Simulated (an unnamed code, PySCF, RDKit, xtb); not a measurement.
**Solving SiPH5O2, step by step**

Given the formula SiPH5O2 and nothing else, which arrangement of the atoms is the most stable in the gas at 298.15 K, and what are its properties?

The funnel: GFN2-xTB relaxations, single points with a density functional, relaxations at B3LYP-D3(BJ)/def2-SVP, harmonic vibrations, and a last energy at a higher level. All values are calculated.

7 further runs of the same task are left out: 7 set aside as unsound or not needed.

### 1 Drawing up candidates

A program enumerates the bonding patterns with one Lewis structure each (two rings at most, one unusual centre or charged pair), with their diastereomers. That gives 18 candidates.

Candidates are built by distance geometry, with a force field where one applies, in up to four conformers (letters a to d). 1 start with atoms placed at random is added, to find patterns that the rules miss.

### 2 Search with GFN2-xTB

All 34 starts are relaxed the same way. One of them, c896a (enumerated, embedded by distance geometry and MMFF94), in full:

start.xyz

```xyz
9
c896a
O     -3.833975    -1.324149     1.854519
O     -1.337019    -1.128645     2.593826
P     -0.331823     0.105121     2.068601
Si    -2.317432    -1.734274     1.376243
H     -4.619664    -1.704723     1.315394
H     -2.233907    -3.154180     1.420795
H     -1.939981    -0.805394     3.312832
H      0.691917    -0.651654     1.506928
H      0.374498     0.371184     3.248537
```

Command:

```
$ xtb start.xyz --gfn 2 --opt
```

The log of the run, shortened:

```text
* xtb version 6.7.1
[...]
          :  # basis functions                  33          :
[...]
          :  # electrons                        26          :
[...]
          :  Hamiltonian                  GFN2-xTB          :
[...]
          :  net charge                          0          :
          :  unpaired electrons                  0          :
[...]
   *** convergence criteria satisfied after 12 iterations ***
[...]
   *** GEOMETRY OPTIMIZATION CONVERGED AFTER 114 ITERATIONS ***
[...]
   *** convergence criteria satisfied after 3 iterations ***
[...]
         ::                     SUMMARY                     ::
         :::::::::::::::::::::::::::::::::::::::::::::::::::::
         :: total energy             -14.967506176679 Eh    ::
         :: gradient norm              0.000900716499 Eh/a0 ::
         :: HOMO-LUMO gap              3.137348318590 eV    ::
         ::.................................................::
         :: SCC energy               -15.048384868765 Eh    ::
         :: -> isotropic ES            0.052863716243 Eh    ::
         :: -> anisotropic ES         -0.008069852088 Eh    ::
         :: -> anisotropic XC         -0.004768203004 Eh    ::
         :: -> dispersion             -0.005527313050 Eh    ::
         :: repulsion energy           0.080878692086 Eh    ::
         :: add. restraining           0.000000000000 Eh    ::
         :: total charge              -0.000000000000 e     ::
         :::::::::::::::::::::::::::::::::::::::::::::::::::::
[...]
        13        2.0000           -0.3465687              -9.4306 (HOMO)
        14                         -0.2312733              -6.2933 (LUMO)
[...]
     #   Z          covCN         q      C6AA      α(0)
     1   8 O        1.575    -0.477    22.449     6.393
     2   8 O        1.612    -0.354    19.999     6.036
     3  15 P        3.718    -0.210   169.927    23.416
     4  14 Si       2.588     0.441   177.901    29.273
     5   1 H        0.807     0.295     0.735     1.346
     6   1 H        0.904    -0.117     6.191     3.893
     7   1 H        0.851     0.324     0.647     1.260
     8   1 H        0.976     0.004     2.987     2.701
     9   1 H        0.976     0.094     1.840     2.120
[...]
     #   Z sym  total        # sym  WBO       # sym  WBO       # sym  WBO
 ---------------------------------------------------------------------------
     1   8 O    2.188 --     4 Si   1.252     5 H    0.878
     2   8 O    2.305 --     3 P    1.426     7 H    0.850
     3  15 P    4.159 --     2 O    1.426     8 H    0.960     9 H    0.872
                             4 Si   0.797
     4  14 Si   3.080 --     1 O    1.252     6 H    0.903     3 P    0.797
     5   1 H    0.913 --     1 O    0.878
     6   1 H    0.986 --     4 Si   0.903
     7   1 H    0.895 --     2 O    0.850
     8   1 H    1.000 --     3 P    0.960
     9   1 H    0.991 --     3 P    0.872
 ---------------------------------------------------------------------------
[...]
molecular dipole:
                 x           y           z       tot (Debye)
 q only:       -0.733       0.055      -0.438
   full:       -0.204      -0.125      -0.458       1.313
molecular quadrupole (traceless):
[...]
          | TOTAL ENERGY              -14.967506176679 Eh   |
          | GRADIENT NORM               0.000900716499 Eh/α |
          | HOMO-LUMO GAP               3.137348318590 eV   |
           -------------------------------------------------
[...]
```

### 3 What the search left


| label | start | SMILES after | spin | energy (kcal/mol) | note |
| --- | --- | --- | --- | --- | --- |
| c773b | drawn | [O][PH2][O][SiH3] ‡ | singlet | 0.0 |  |
| c773a | drawn | [O][PH2][O][SiH3] ‡ | singlet | 0.4 |  |
| c279c | drawn | O[SiH2]OP | singlet | 4.8 |  |
| c279b | drawn | O[SiH2]OP | singlet | 5.8 |  |
| c279a | drawn | O[SiH2]OP | singlet | 6.8 |  |
| c306b | drawn | O[P@H]O[SiH3] | singlet | 11.1 |  |
| c306a | drawn | O[P@H]O[SiH3] | singlet | 12.1 |  |
| c047a | drawn | [O][PH2][SiH2][OH] ‡ | singlet | 25.4 |  |
| c047b | drawn | [O][PH2][SiH2][OH] ‡ | singlet | 25.8 |  |
| c079a | drawn | O=[SiH]O.P | singlet | 26.8 | fell apart |
| c208a | drawn | O[SiH](O)P | singlet | 27.0 |  |
| c990a | drawn | O=[SiH]O.P | singlet | 27.2 | fell apart |
| c963a | drawn | O=[P@H](O)[SiH3] | singlet | 33.5 |  |
| c534a | drawn | O[SiH2][P@H]O | singlet | 37.5 |  |
| c534b | drawn | O[SiH2][P@H]O | singlet | 37.6 |  |
| c506a | drawn | OP(O)[SiH3] | singlet | 45.9 |  |
| c684a | drawn | [OH][Si]([OH])[PH3] ‡ | singlet | 48.1 |  |
| c695 | random | O=P.O[SiH3] | singlet | 52.7 | fell apart |
| c896a | drawn | [OH][SiH][PH2][OH] ‡ | singlet | 59.1 | bonds changed |
| c896d | drawn | [OH][SiH][PH2][OH] ‡ | singlet | 62.9 | bonds changed |
| c762c | drawn | [OH][SiH][PH2][OH] ‡ | singlet | 63.2 |  |
| c896b | drawn | [OH][SiH][PH2][OH] ‡ | singlet | 67.2 | bonds changed |

‡ marks the bonded skeleton alone, with all bonds drawn single: no Lewis structure was assigned that passes a check against the bond lengths.

### 4 Second filter: single points

A choice of the minima (the low ones first, few conformers of a pattern, up to a cap) and the lowest that fell apart get a single point at r2SCAN-D4/def2-SVP on the tight-binding geometry, and one at HF/STO-3G for comparison. The lowest singlets are also tried as triplets at the same geometry (label ending in t). Within 40 kcal/mol but not screened, among others: c279a. The first, c773b:

input.yaml

```yaml
crystal:
  periodic: [false, false, false]
  atoms:
    - symbol: O
      position_ang: [-2.790730, -2.298069, 0.607920]
    - symbol: O
      position_ang: [-1.967311, -0.918591, 2.604633]
    - symbol: P
      position_ang: [-2.655446, -2.231237, 2.053237]
    - symbol: Si
      position_ang: [-0.769527, 0.059591, 2.026809]
    - symbol: H
      position_ang: [-1.896717, -3.242222, 2.624234]
    - symbol: H
      position_ang: [-3.833205, -2.202641, 2.778998]
    - symbol: H
      position_ang: [-0.999906, 0.376306, 0.622908]
    - symbol: H
      position_ang: [-0.956109, 1.180139, 2.938900]
    - symbol: H
      position_ang: [0.494767, -0.652312, 2.210357]
basis:
  gaussian:
    orbitals: def2-SVP
hamiltonian:
  xc: {name: r2SCAN}
  dispersion: d4
output: {orbitals: {seedname: orbitals}}
scf:
  lower_state_search: "off"
```

Command:

```
$ dft run input.yaml --threads 1 --pin off --max-ram 2610MiB --events-out events.jsonl --progress --plain --runs-dir runs
```

The log of the run, shortened:

```text
Warning: RAYON_NUM_THREADS=1 ignored (pool sized by the plan → 1); use --threads N
Functional definition: r2SCAN
  name "r2SCAN"
[...]
979 factors; their error is unknown
[...]
mean field -21330.87176605 eV, -783.8950788181 hartree, gradient 2.0e-6 eV, S^2 0.000000; 0 other end points of the search recorded, 0 dependent functions left out
reference -21330.87177547 eV, -783.8950791642 hartree; 25, 25 occupied and 64, 64 virtual orbitals, 979 factors
Total energy: -21330.91817192 eV, -783.8967842023 hartree
Checks for a lower state left out: stability, starts, cluster_reference, orbital_swaps, neighbouring_geometries, increment
```

Wall time 1.8 s (1 thread of Intel Xeon at 2.70GHz, shared host).

Relative energies in kcal/mol, each column from its lowest structure that stays in one piece:

| label | SMILES | spin | GFN2-xTB | HF/STO-3G | r2SCAN-D4/def2-SVP |
| --- | --- | --- | --- | --- | --- |
| c208a | O[SiH](O)P | singlet | 27.0 | 0.0 | 0.0 |
| c279b | O[SiH2]OP | singlet | 5.8 | 8.6 | 12.4 |
| c279c | O[SiH2]OP | singlet | 4.8 | 7.6 | 12.9 |
| c773b | [O][PH2][O][SiH3] ‡ | singlet | 0.0 | 94.7 | 28.1 |
| c773a | [O][PH2][O][SiH3] ‡ | singlet | 0.4 | 99.1 | 30.6 |
| c306b | O[P@H]O[SiH3] | singlet | 11.1 | 20.6 | 31.3 |
| c306a | O[P@H]O[SiH3] | singlet | 12.1 | 17.8 | 31.6 |
| c534a | O[SiH2][P@H]O | singlet | 37.5 | 17.2 | 33.9 |
| c534b | O[SiH2][P@H]O | singlet | 37.6 | 20.7 | 37.2 |
| c047a | [O][PH2][SiH2][OH] ‡ | singlet | 25.4 | 101.6 | 43.9 |
| c047b | [O][PH2][SiH2][OH] ‡ | singlet | 25.8 | 103.9 | 48.0 |
| c079a | O=[SiH]O.P | singlet | 26.8 | 83.2 | 48.4 |
| c963a | O=[P@H](O)[SiH3] | singlet | 33.5 | 99.2 | 48.4 |
| c279bt | O[SiH2]OP | triplet | – | – | 124.2 |
| c208at | O[SiH](O)P | triplet | – | – | 136.8 |

‡ marks the bonded skeleton alone, with all bonds drawn single: no Lewis structure was assigned that passes a check against the bond lengths.

Measured from c208a, GFN2-xTB misplaces c773a by 57 kcal/mol against r2SCAN-D4/def2-SVP, so minima dropped on its energies alone could hide the lowest isomer.

### 5 Refinement at B3LYP-D3(BJ)/def2-SVP

3 candidates are relaxed at B3LYP-D3(BJ)/def2-SVP (chosen among the lowest in one piece). The first, c208a:

input.yaml

```yaml
basis:
  gaussian:
    orbitals: def2-SVP
crystal:
  periodic: [false, false, false]
  atoms:
    - {symbol: O, position_ang: [-2.244165, -1.280788, 3.674548]}
    - {symbol: O, position_ang: [-3.188164, -0.387116, 1.290338]}
    - {symbol: P, position_ang: [-0.029178, -0.594707, 1.779433]}
    - {symbol: Si, position_ang: [-2.113695, -1.343426, 2.053369]}
    - {symbol: H, position_ang: [-3.080384, -1.422345, 4.111476]}
    - {symbol: H, position_ang: [-2.506486, -2.643821, 1.529054]}
    - {symbol: H, position_ang: [-3.077502, 0.558651, 1.235756]}
    - {symbol: H, position_ang: [0.118886, -1.099868, 0.498943]}
    - {symbol: H, position_ang: [0.580073, -1.689772, 2.359128]}
hamiltonian:
  xc: {name: B3LYP}
  dispersion: d3bj
scf:
  lower_state_search: "off"
relax:
  f_tol: 0.003
```

Command:

```
$ dft run input.yaml --threads 1 --pin off --max-ram 2610MiB --events-out events.jsonl --progress --plain --runs-dir runs
```

The log of the run, shortened:

```text
Warning: RAYON_NUM_THREADS=1 ignored (pool sized by the plan → 1); use --threads N
[...]
Functional definition: B3LYP
  name "B3LYP"
[...]
896 factors; integrals over basis functions are off by at most 4.6e-4 eV
[...]
mean field -21336.53188986 eV, -784.1030845315 hartree, gradient 3.0e-6 eV, S^2 0.000000; 0 other end points of the search recorded, 0 dependent functions left out
[...]
reference -21336.53211615 eV, -784.1030928478 hartree; 25, 25 occupied and 64, 64 virtual orbitals, 896 factors
relax step   1: F+E_penalty+E_count = -21336.88253977 eV  Δ(F+E_penalty+E_count) = +0.000e0 eV  max|allowed force component| = 1.195e0 eV/Å  Δτ_max = 0.0000 Å  (14 SCF iters, accepted)
[...]
relax step   3: F+E_penalty+E_count = -21337.01678253 eV  Δ(F+E_penalty+E_count) = -2.325e-2 eV  max|allowed force component| = 3.100e-1 eV/Å  Δτ_max = 0.1014 Å  (17 SCF iters, accepted)
[...]
Atom 0 at    -2.299453    -1.192738     3.712051 Å, force    -0.000005     0.000718    -0.001012 eV/Å
Atom 1 at    -3.185066    -0.346073     1.217700 Å, force     0.001726    -0.002724     0.000586 eV/Å
Atom 2 at     0.003100    -0.577663     1.723157 Å, force     0.002553    -0.000939    -0.000595 eV/Å
Atom 3 at    -2.113538    -1.304182     2.059728 Å, force    -0.001199    -0.000217    -0.002499 eV/Å
Atom 4 at    -3.121492    -1.538628     4.081557 Å, force     0.000704    -0.000853     0.000719 eV/Å
Atom 5 at    -2.416060    -2.675908     1.575784 Å, force    -0.000712     0.001070     0.000626 eV/Å
Atom 6 at    -3.091766     0.607916     1.332412 Å, force     0.000354     0.000952    -0.000115 eV/Å
Atom 7 at     0.090253    -1.185705     0.432048 Å, force    -0.002457     0.001429     0.001665 eV/Å
Atom 8 at     0.593406    -1.690210     2.397608 Å, force    -0.000964     0.000564     0.000625 eV/Å
Dipole moment:    -0.195093    -0.036286     0.089261 e Å
Checks for a lower state left out: stability, starts, cluster_reference, orbital_swaps, neighbouring_geometries, increment
```

It took 24 s on 1 thread of Intel Xeon at 2.70GHz, shared host.

Energy change by step (eV): 0.0000, -0.1110, -0.1342, -0.1495, -0.1535, -0.1538, -0.1538, -0.1539, -0.1539.

After the run. Bond lengths: O1–Si4 1.666 Å, O2–Si4 1.666 Å, P3–Si4 2.263 Å, O1–H5 0.965 Å, Si4–H6 1.486 Å, O2–H7 0.965 Å, P3–H8 1.430 Å, P3–H9 1.429 Å. Some angles: O1–Si4–O2 113.0°, O1–Si4–P3 103.3°, O2–Si4–P3 110.0°, O1–Si4–H6 111.2°, O2–Si4–H6 103.6°, P3–Si4–H6 116.0°, Si4–O1–H5 116.8°, Si4–O2–H7 116.5°, Si4–P3–H8 93.1°, Si4–P3–H9 93.8°.

### 6 Ranking at B3LYP-D3(BJ)/def2-SVP

| label | spin | r2SCAN-D4/def2-SVP (kcal/mol) | B3LYP-D3(BJ)/def2-SVP, relaxed (kcal/mol) | time |
| --- | --- | --- | --- | --- |
| c208a | singlet | 0.0 | 0.0 | 24 s |
| c279b | singlet | 12.4 | 7.5 | 32 s |
| c279c | singlet | 12.9 | 8.6 | 55 s |

c208a: Bond lengths: O1–Si4 1.666 Å, O2–Si4 1.666 Å, P3–Si4 2.263 Å, O1–H5 0.965 Å, Si4–H6 1.486 Å, O2–H7 0.965 Å, P3–H8 1.430 Å, P3–H9 1.429 Å. Some angles: O1–Si4–O2 113.0°, O1–Si4–P3 103.3°, O2–Si4–P3 110.0°, O1–Si4–H6 111.2°, O2–Si4–H6 103.6°, P3–Si4–H6 116.0°, Si4–O1–H5 116.8°, Si4–O2–H7 116.5°, Si4–P3–H8 93.1°, Si4–P3–H9 93.8°.

c279b: Bond lengths: O2–P3 1.673 Å, O1–Si4 1.662 Å, O2–Si4 1.670 Å, O1–H5 0.965 Å, Si4–H6 1.483 Å, Si4–H7 1.485 Å, P3–H8 1.442 Å, P3–H9 1.440 Å. Some angles: P3–O2–Si4 130.7°, O1–Si4–O2 111.7°, O2–P3–H8 99.9°, O2–P3–H9 99.9°, O1–Si4–H6 105.1°, O1–Si4–H7 112.0°, O2–Si4–H6 109.8°, O2–Si4–H7 105.2°, Si4–O1–H5 117.4°, H8–P3–H9 90.9°.

c279c: Bond lengths: O2–P3 1.668 Å, O1–Si4 1.653 Å, O2–Si4 1.671 Å, O1–H5 0.965 Å, Si4–H6 1.493 Å, Si4–H7 1.483 Å, P3–H8 1.442 Å, P3–H9 1.443 Å. Some angles: P3–O2–Si4 131.5°, O1–Si4–O2 109.4°, O2–P3–H8 100.1°, O2–P3–H9 100.2°, O1–Si4–H6 112.1°, O1–Si4–H7 106.3°, O2–Si4–H6 107.3°, O2–Si4–H7 110.3°, Si4–O1–H5 117.7°, H8–P3–H9 90.8°.

### 7 Vibrations and thermal terms

The lowest few in one piece go on as finalists. Harmonic vibrations at B3LYP-D3(BJ)/def2-SVP test each finalist and give the zero-point energy and the thermal terms. The first, c208a:

input.yaml

```yaml
crystal:
  periodic: [false, false, false]
  atoms:
    - {symbol: O, position_ang: [-2.299453, -1.192738, 3.712051]}
    - {symbol: O, position_ang: [-3.185066, -0.346073, 1.217700]}
    - {symbol: P, position_ang: [0.003100, -0.577663, 1.723157]}
    - {symbol: Si, position_ang: [-2.113538, -1.304182, 2.059728]}
    - {symbol: H, position_ang: [-3.121492, -1.538628, 4.081557]}
    - {symbol: H, position_ang: [-2.416060, -2.675908, 1.575784]}
    - {symbol: H, position_ang: [-3.091766, 0.607916, 1.332412]}
    - {symbol: H, position_ang: [0.090253, -1.185705, 0.432048]}
    - {symbol: H, position_ang: [0.593406, -1.690210, 2.397608]}
basis:
  gaussian:
    orbitals: def2-SVP
hamiltonian:
  xc: {name: B3LYP}
  dispersion: d3bj
total_charge: 0
phonons: {}
scf:
  lower_state_search: off
```

Command:

```
$ dft run input.yaml --threads 1 --pin off --max-ram 2610MiB --events-out events.jsonl --progress --plain --runs-dir runs
```

The log of the run, shortened:

```text
Warning: RAYON_NUM_THREADS=1 ignored (pool sized by the plan → 1); use --threads N
[... 2 set-up lines as earlier in the session ...]
[...]
899 factors; integrals over basis functions are off by at most 4.1e-4 eV
[...]
mean field -21336.68939840 eV, -784.1088728638 hartree, gradient 3.1e-6 eV, S^2 0.000000; 0 other end points of the search recorded, 0 dependent functions left out
[...]
reference -21336.68962620 eV, -784.1088812354 hartree; 25, 25 occupied and 64, 64 virtual orbitals, 899 factors
[...]
899 factors; integrals over basis functions are off by at most 4.1e-4 eV
mean field -21336.68924490 eV, -784.1088672226 hartree, gradient 2.5e-6 eV, S^2 0.000000; 0 other end points of the search recorded, 0 dependent functions left out
[...]
reference -21336.68947281 eV, -784.1088755982 hartree; 25, 25 occupied and 64, 64 virtual orbitals, 899 factors
[...]
899 factors; integrals over basis functions are off by at most 4.0e-4 eV
[...]
Atom 2 at     0.003100    -0.577663     1.723157 Å, force     0.002521    -0.000916    -0.000596 eV/Å
Atom 3 at    -2.113538    -1.304182     2.059728 Å, force    -0.001151    -0.000207    -0.002553 eV/Å
Atom 4 at    -3.121492    -1.538628     4.081557 Å, force     0.000725    -0.000866     0.000754 eV/Å
Atom 5 at    -2.416060    -2.675908     1.575784 Å, force    -0.000735     0.001055     0.000635 eV/Å
Atom 6 at    -3.091766     0.607916     1.332412 Å, force     0.000358     0.000943    -0.000105 eV/Å
Atom 7 at     0.090253    -1.185705     0.432048 Å, force    -0.002430     0.001412     0.001669 eV/Å
Atom 8 at     0.593406    -1.690210     2.397608 Å, force    -0.000961     0.000553     0.000649 eV/Å
Dipole moment:    -0.195093    -0.036285     0.089260 e Å
Vibrations: 129.39 163.22 213.98 249.20 306.47 365.55 450.04 635.33 691.65 756.58 785.03 840.82 883.67 899.62 950.27 1093.63 2242.52 2375.79 2389.20 3857.95 3860.53 cm⁻¹, zero-point energy 1.496516 eV
Checks for a lower state left out: stability, starts, cluster_reference, orbital_swaps, neighbouring_geometries, increment
```

Wall time 2 min (1 thread of Intel Xeon at 2.70GHz, shared host).

### 8 Thermal terms of the finalists

At 298.15 K and 1 atm, ideal gas, rigid rotor and harmonic oscillator:

| label | SMILES | spin | point group | lowest mode (cm⁻¹) | zero-point (kcal/mol) | G − E (kcal/mol) |
| --- | --- | --- | --- | --- | --- | --- |
| c208a | O[SiH](O)P | singlet | C1 | 129 | 34.5 | 15.0 |
| c279b | O[SiH2]OP | singlet | C1 | 73 | 33.9 | 14.2 |
| c279c | O[SiH2]OP | singlet | C1 | 38 | 33.6 | 13.6 |

Chiral structures get −RT ln 2 for their mirror image.

### 9 Energies at the top level

Single points at CCSD(T)/def2-SVP + MP2/def2-TZVPP - MP2/def2-SVP on the refined geometries decide the order.

c208a, CCSD(T)/def2-SVP:

input.yaml, as its differences from that of step 7:

```diff
@@ -13,10 +13,4 @@
 basis:
-  gaussian:
-    orbitals: def2-SVP
-hamiltonian:
-  xc: {name: B3LYP}
-  dispersion: d3bj
-total_charge: 0
-phonons: {}
-scf:
-  lower_state_search: off
+  gaussian: {orbitals: def2-SVP}
+correlation: {method: ccsd_t, frozen_orbitals: {Si: 5, O: 1, P: 5, H: 0}}
+magnetization: {spin_polarized: false, initial_magnetization: 0}
```

Command:

```
$ dft run input.yaml --threads 1 --pin off --max-ram 2610MiB --events-out events.jsonl --progress --plain --runs-dir runs
```

The log of the run, shortened:

```text
Warning: RAYON_NUM_THREADS=1 ignored (pool sized by the plan → 1); use --threads N
Functional definition: HF
  name "HF"
[...]
843 factors; integrals over basis functions are off by at most 1.1e-3 eV
[...]
mean field -21281.52762084 eV, -782.0817149283 hartree, gradient 1.6e-6 eV, S^2 0.000000; 0 other end points of the search recorded, 0 dependent functions left out
12 core orbitals not correlated: weight in the atoms' cores, before any rotation towards them, 1.000 or more for the frozen orbitals, at most 0.000 for the correlated occupied ones
reference -21281.52762084 eV, -782.0817149283 hartree; 13, 13 occupied and 64, 64 virtual orbitals, 843 factors
second order -16.12702111 eV of doubles, -0.00000000 eV of singles
cycle   1  -16.73905323 eV  change   -6.1e-1 eV  update   9.4e-2
[...]
cycle   9  -17.26932134 eV  change   -1.5e-5 eV  update   1.3e-5
perturbative correction -0.40350243 eV, -0.0148284406 hartree
Total energy: -21299.20044460 eV, -782.7311792226 hartree
```

Wall time 7.5 s (1 thread of Intel Xeon at 2.70GHz, shared host).

### 10 c208a at MP2/def2-TZVPP

input.yaml, as its differences from that of step 9:

```diff
@@ -13,4 +13,6 @@
 basis:
-  gaussian: {orbitals: def2-SVP}
-correlation: {method: ccsd_t, frozen_orbitals: {Si: 5, O: 1, P: 5, H: 0}}
-magnetization: {spin_polarized: false, initial_magnetization: 0}
+  gaussian:
+    orbitals: def2-TZVPP
+correlation:
+  method: mp2
+  frozen_orbitals: {Si: 5, O: 1, P: 5, H: 0}
```

Command:

```
$ dft run input.yaml --threads 1 --pin off --max-ram 2610MiB --events-out events.jsonl --progress --plain --runs-dir runs
```

The log of the run:

```text
Warning: RAYON_NUM_THREADS=1 ignored (pool sized by the plan → 1); use --threads N
[... 2 set-up lines as earlier in the session ...]
  exchange = exact_x
  correlation = 0
1279 factors; integrals over basis functions are off by at most 1.2e-3 eV
mean field evaluation 1: about -21288.4229 eV, gradient 4.8e1 eV
mean field evaluation 2: about -21288.7200 eV, gradient 4.8e1 eV
mean field evaluation 4: about -21293.1121 eV, gradient 3.4e0 eV
mean field evaluation 8: about -21293.1869 eV, gradient 2.0e-1 eV
mean field evaluation 16: about -21293.1873 eV, gradient 1.0e-6 eV
mean field -21293.18726754 eV, -782.5101990415 hartree, gradient 1.0e-6 eV, S^2 0.000000; 0 other end points of the search recorded, 0 dependent functions left out
12 core orbitals not correlated: weight in the atoms' cores, before any rotation towards them, 1.000 or more for the frozen orbitals, at most 0.000 for the correlated occupied ones
reference -21293.18726754 eV, -782.5101990415 hartree; 13, 13 occupied and 191, 191 virtual orbitals, 1279 factors
second order -20.74992694 eV of doubles, -0.00000000 eV of singles
Total energy: -21313.93719449 eV, -783.2727447919 hartree
```

Wall time 7.5 s (1 thread of Intel Xeon at 2.70GHz, shared host).

(Part 1 of 2 ends here.)
